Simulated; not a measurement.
# Au2S: what a guessed cell relaxes into, part 2 of 4

The task: take a trial cell of Au2S to zero force and stress.

DFT PBE, scalar-relativistic, plane waves, PAW.

## Step 5: Spin check on a coarse mesh

input.yaml

```yaml
crystal:
  lattice:
    - [4.6158873426, 0.0, 0.0]
    - [-2.3079436713, 3.9974756997, 0.0]
    - [0.0, 0.0, 3.9883881991]
  atoms:
    - { symbol: S, position: [0.0, 0.0, 0.5] }
    - { symbol: Au, position: [0.3333333333, 0.6666666667, 0.5], spin: 1.0 }
    - { symbol: Au, position: [0.6666666667, 0.3333333333, 0.5], spin: 1.0 }
basis:
  ecutwfc: 420
kpoints:
  mp_grid: { grid: [6, 6, 4] }
hamiltonian:
  xc: pbe
scf:
  occupations: { method: gaussian, width: 0.1 }
  lower_state_search: "off"
output:
  forces: true
  stress: true
  eigenvalues: true
  populations: true
magnetization:
  spin_polarized: true
```

Launch:

```bash
$ dft run input.yaml --threads 1 --pin off --max-ram 2048MiB --backend cpu --events-out ev --progress --plain --runs-dir out
```

Output (excerpt; [...] marks lines left out):

```text
[...]
SCF converged after 15 iterations
Magnetization: 0.0000 μB (22.0000 up, 22.0000 down)
Absolute magnetization: 0.0000 μB (∫|ρ↑−ρ↓|, with the PAW one-centre terms)
Spin contamination: 0.0000 ħ² per cell (⟨S²⟩ above its minimum at these occupations)
Per-site moments (μB) at R_I (Å): [(3.1349888621028943e-6, 1.0993058174173136), (7.418583299178419e-7, 1.0993058174173136), (7.418583297851561e-7, 1.0993058174173136)]
[...]
        0.296905      -0.000000       0.000000
       -0.000000       0.296905      -0.000000
        0.000000      -0.000000      -0.029258
  P = ⅓ Tr σ = 0.1882 GPa (1.882 kbar)
--- Band table (eV; the first three rows and the last of 42) ---
[... band rows left out ...]
[...]
--- Löwdin populations: 3 sites ---
  site symbol       q [e]    m [muB]
     0      S      6.5155     0.0000
     1     Au     18.6186     0.0000
     2     Au     18.6186     0.0000
  spilling = 0.005623 (of n_electrons = 44.000000)
```

Run time: 7.4 s. Hardware: 1 thread of Arm Neoverse V2, shared host; peak memory 0.35 GiB.

By site:

| atom | Löwdin electrons |
| --- | --- |
| S1 | 6.52 |
| Au2 | 18.62 |
| Au3 | 18.62 |

The Löwdin counts miss 0.25 of the 44 electrons, which the atomic orbitals do not span, so they are no charges.

The same cell is solved with trial moments on Au. The largest site moment that stays is 0.00 μB and the cell's total 0.00 μB. The workflow keeps spin only above 0.25 μB on a site, so the next run goes without spin.

(Part 2 of 4 ends here.)
